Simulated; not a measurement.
**SiHCl2O2 (SMILES [O][Si](O)(Cl)Cl): RPA@PBE0/cc-pVDZ**

Aim: the energy change on altering one bond length of SiHCl2O2 at RPA@PBE0/cc-pVDZ, from 2 runs. 

The calculation is run with an electronic-structure code.

58 further runs of the same task are left out: 7 that didn't finish, 51 set aside as unsound or not needed. Runs told in other sessions of the task aren't counted.

### Step 1. The structure to begin with

SiHCl2O2 has 6 atoms, charge 0, and is taken as a doublet. As SMILES, `[O][Si](O)(Cl)Cl`. The shape is that of a PBE0-D4/def2-TZVP optimisation. This is one conformer, not always the lowest.

Bond lengths: O1–Si2 1.648 Å, Si2–O3 1.616 Å, Si2–Cl4 2.015 Å, Si2–Cl5 2.031 Å, O3–H6 0.960 Å. Angles: O1–Si2–O3 113.7°, O1–Si2–Cl4 113.2°, O1–Si2–Cl5 98.7°, O3–Si2–Cl4 105.7°, O3–Si2–Cl5 114.0°, Cl4–Si2–Cl5 111.7°, Si2–O3–H6 117.6°.

### Step 2. The energy at RPA@PBE0/cc-pVDZ

input.yaml reads:

```yaml
crystal:
  periodic: [false, false, false]
  atoms:
    - {symbol: O, position_ang: [-1.226100, 0.180900, 1.211600]}
    - {symbol: Si, position_ang: [-0.270900, 0.041200, -0.123700]}
    - {symbol: O, position_ang: [1.051900, -0.855800, 0.114900]}
    - {symbol: Cl, position_ang: [-1.218400, -0.789200, -1.696000]}
    - {symbol: Cl, position_ang: [0.111400, 2.012000, -0.434200]}
    - {symbol: H, position_ang: [1.594100, -0.653200, 0.881200]}
basis:
  gaussian:
    orbitals: cc-pVDZ
accuracy: high
magnetization:
  spin_polarized: true
  initial_magnetization: 1
hamiltonian:
  xc: pbe0
correlation:
  method: rpa
  frozen_orbitals: {Cl: 5, H: 0, O: 1, Si: 5}
```

Launch:

```bash
$ dft run input.yaml --threads 1 --pin off --max-ram 3480MiB --events-out events.jsonl --progress --plain --runs-dir runs
```

Log:

```text
Warning: RAYON_NUM_THREADS=1 ignored (pool sized by the plan → 1); use --threads N
Functional definition: PBE0
  name "PBE0"
  parameter a = 0.25
  parameter kappa = 0.804
  parameter beta = 0.06672455060314922
  exchange = (1 - a)*pbe_x(kappa = kappa, mu = beta*pi^2/3) + a*exact_x
  correlation = pbe_c(beta = beta)
1913 factors; integrals over basis functions are off by at most 3.6e-9 eV
mean field evaluation 1: about -37006.7536 eV, gradient 5.3e1 eV
mean field evaluation 2: about -37006.9077 eV, gradient 5.3e1 eV
mean field evaluation 4: about -37015.6704 eV, gradient 2.7e1 eV
mean field evaluation 8: about -37020.3897 eV, gradient 6.8e-1 eV
mean field evaluation 16: about -37020.4070 eV, gradient 8.4e-2 eV
mean field evaluation 32: about -37020.4110 eV, gradient 1.7e-4 eV
mean field evaluation 64: about -37005.6813 eV, gradient 3.5e1 eV
mean field evaluation 96: about -37020.4091 eV, gradient 6.4e-1 eV
mean field -37020.41098506 eV, -1360.4750103651 hartree, gradient 7.3e-8 eV, S^2 0.753284; 4 other end points of the search recorded, 0 dependent functions left out
17 core orbitals not correlated: weight in the atoms' cores, before any rotation towards them, 1.000 or more for the frozen orbitals, at most 0.000 for the correlated occupied ones
reference -36962.92928733 eV, -1358.3625969360 hartree; 16, 15 occupied and 54, 55 virtual orbitals, 1913 factors
Total energy: -36989.22653368 eV, -1359.3290029144 hartree
```

Wall time 44 s (1 thread of Arm Neoverse V2, shared host); peak memory 0.7 GiB.

### Step 3. The distorted shape, same level

in.yaml reads:

```yaml
basis:
  gaussian: {orbitals: cc-pVDZ}
crystal:
  periodic: [false, false, false]
  atoms:
    - {symbol: O, position_ang: [-0.089089, 1.177390, 3.098379]}
    - {symbol: Si, position_ang: [0.866111, 1.037690, 1.763079]}
    - {symbol: O, position_ang: [2.188911, 0.140690, 2.001679]}
    - {symbol: Cl, position_ang: [-1.218400, -0.789200, -1.696000]}
    - {symbol: Cl, position_ang: [1.248411, 3.008490, 1.452579]}
    - {symbol: H, position_ang: [2.731111, 0.343290, 2.767979]}
magnetization: {spin_polarized: true, initial_magnetization: 1}
accuracy: high
hamiltonian: {xc: {name: PBE0}}
correlation: {method: rpa, frozen_orbitals: {Cl: 5, H: 0, O: 1, Si: 5}}
```

Launch:

```bash
$ dft run in.yaml --threads 1 --pin off --max-ram 3480MiB --events-out events.jsonl --progress --plain --runs-dir runs
```

Log, shortened:

```text
Warning: RAYON_NUM_THREADS=1 ignored (pool sized by the plan → 1); use --threads N
[... 2 set-up lines as earlier in the session ...]
[...]
1838 factors; integrals over basis functions are off by at most 3.4e-9 eV
[...]
mean field -37016.34431859 eV, -1360.3255631290 hartree, gradient 2.6e-8 eV, S^2 1.097193; 11 other end points of the search recorded, 0 dependent functions left out
17 core orbitals not correlated: weight in the atoms' cores, before any rotation towards them, 1.000 or more for the frozen orbitals, at most 0.000 for the correlated occupied ones
reference -36958.76075295 eV, -1358.2094061232 hartree; 16, 15 occupied and 54, 55 virtual orbitals, 1838 factors
Total energy: -36985.55571810 eV, -1359.1941029300 hartree
```

Run time: 2.2 min. Hardware: 1 thread of Arm Neoverse V2, shared host; peak memory 0.68 GiB.

### Step 4. What came out

At RPA@PBE0/cc-pVDZ, 17 core orbitals frozen:

| quantity | value |
| --- | --- |
| first shape: total energy | -1359.32900 Eh |
| first shape: RPA correlation energy (valence) | -966.4 mEh |
| first shape: ⟨S²⟩ of the reference determinant | 0.753 |
| distorted shape: total energy | -1359.19410 Eh |
| distorted shape: RPA correlation energy (valence) | -984.7 mEh |
| distorted shape: ⟨S²⟩ of the reference determinant | 1.097 |
| energy change with the Si2–Cl4 bond stretched from 2.015 to 4.433 Å | 3.671 eV |

What this shows: With the Si2–Cl4 bond stretched from 2.015 to 4.433 Å the energy rises by 3.67 eV (85 kcal/mol). The first shape isn't relaxed at this level, so the change isn't measured from a minimum. ⟨S²⟩ (distorted shape) is 1.10 where a pure doublet has 0.75: the reference is spin-contaminated.
